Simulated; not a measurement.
Debugging the interaction energy of a dimer with the counterpoise correction of CH2BN, SMILES B1C=N1 (the DFT code, driven from Python).

`dimer_ch2bn.py`:
```python
"""Interaction energy of two CH2BN molecules, with the counterpoise correction."""

import logging
import sys

import dft as az

logging.basicConfig(stream=sys.stdout, format="%(levelname)s %(message)s")
logger = logging.getLogger("ch2bn")
logger.setLevel(logging.INFO)

FIRST = [
    ("B", (-0.6211, -0.2157, -0.2284)),
    ("C", (0.6361, 0.2231, 0.2476)),
    ("N", (0.2911, -1.0957, 0.2353)),
    ("H", (-1.6602, 0.0791, -0.6954)),
    ("H", (1.354, 1.009, 0.441)),
]
SECOND = [
    ("B", (-3.601, -1.4999, 0.206)),
    ("C", (-4.0259, -2.7402, -0.324)),
    ("N", (-3.9725, -2.5113, 1.0189)),
    ("H", (-3.2216, -0.4079, -0.0135)),
    ("H", (-4.2592, -3.3816, -1.1634)),
]

def energy(atoms, ghosts=()):
    molecule = az.Crystal.molecule()
    for symbol, xyz in atoms:
        molecule = molecule.atom(symbol, xyz)
    calc = (
        molecule.calculation()
        .basis(gaussian="def2-SVPD")
        .correlation("mp2")
        .occupations("fermi_dirac", width=0.1)
    )
    deck = calc.input()
    if ghosts:
        deck = deck.set(az.key.basis.gaussian.ghost_atoms, [{"symbol": s, "position_ang": list(xyz)} for s, xyz in ghosts])
    return az.Session.from_dict(deck).plan().execute().report["free_energy_ev"]

# ghost atoms carry the functions of the partner
both = energy(FIRST + SECOND)
alone = energy(FIRST) + energy(SECOND)
ghosted = energy(FIRST, SECOND) + energy(SECOND, FIRST)
logger.info(f"dimer {both:.6f} eV")
logger.info(f"interaction, uncorrected   {96.485332 * (both - alone):8.3f} kJ/mol")
logger.info(f"interaction, counterpoise  {96.485332 * (both - ghosted):8.3f} kJ/mol")
logger.info(f"basis-set superposition    {96.485332 * (alone - ghosted):8.3f} kJ/mol")
```

Output of `python dimer_ch2bn.py`:
```text
Traceback (most recent call last):
  File "dimer_ch2bn.py", line 43, in <module>
    both = energy(FIRST + SECOND)
  File "dimer_ch2bn.py", line 40, in energy
    return az.Session.from_dict(deck).plan().execute().report["free_energy_ev"]
           ~~~~~~~~~~~~~~~~~~~~^^^^^^
dft.RefusalError: invalid value for `basis.gaussian`: such a run doesn't read scf.occupations; remove what it names
```

What is wrong, and how is it mended?

The fault: in this program a Gaussian-basis run takes no smearing. Mended:

Script `dimer_ch2bn.py`:
```python
"""Interaction energy of two CH2BN molecules, with the counterpoise correction."""

import logging
import sys

import dft as az

logging.basicConfig(stream=sys.stdout, format="%(levelname)s %(message)s")
logger = logging.getLogger("ch2bn")
logger.setLevel(logging.INFO)

FIRST = [
    ("B", (-0.6211, -0.2157, -0.2284)),
    ("C", (0.6361, 0.2231, 0.2476)),
    ("N", (0.2911, -1.0957, 0.2353)),
    ("H", (-1.6602, 0.0791, -0.6954)),
    ("H", (1.354, 1.009, 0.441)),
]
SECOND = [
    ("B", (-3.601, -1.4999, 0.206)),
    ("C", (-4.0259, -2.7402, -0.324)),
    ("N", (-3.9725, -2.5113, 1.0189)),
    ("H", (-3.2216, -0.4079, -0.0135)),
    ("H", (-4.2592, -3.3816, -1.1634)),
]

def energy(atoms, ghosts=()):
    molecule = az.Crystal.molecule()
    for symbol, xyz in atoms:
        molecule = molecule.atom(symbol, xyz)
    calc = (
        molecule.calculation()
        .basis(gaussian="def2-SVPD")
        .correlation("mp2")
    )
    deck = calc.input()
    if ghosts:
        deck = deck.set(az.key.basis.gaussian.ghost_atoms, [{"symbol": s, "position_ang": list(xyz)} for s, xyz in ghosts])
    return az.Session.from_dict(deck).plan().execute().report["free_energy_ev"]

# ghost atoms carry the functions of the partner
both = energy(FIRST + SECOND)
alone = energy(FIRST) + energy(SECOND)
ghosted = energy(FIRST, SECOND) + energy(SECOND, FIRST)
logger.info(f"dimer {both:.6f} eV")
logger.info(f"interaction, uncorrected   {96.485332 * (both - alone):8.3f} kJ/mol")
logger.info(f"interaction, counterpoise  {96.485332 * (both - ghosted):8.3f} kJ/mol")
logger.info(f"basis-set superposition    {96.485332 * (alone - ghosted):8.3f} kJ/mol")
```

After the fix:

```console
$ python dimer_ch2bn.py
INFO dimer -6442.419561 eV
INFO interaction, uncorrected     15.379 kJ/mol
INFO interaction, counterpoise    21.057 kJ/mol
INFO basis-set superposition       5.678 kJ/mol
```

What to keep in mind:
- Total energies depend on the basis set; only differences at equal settings carry meaning.
- The dimer is a generated trial pose of unrelaxed monomers, not a minimum, so the figure is no binding energy, and the basis set is small.
- Run time: 11 s on 1 thread of Arm Neoverse V1 (shared host), peak memory 0.37 GiB.
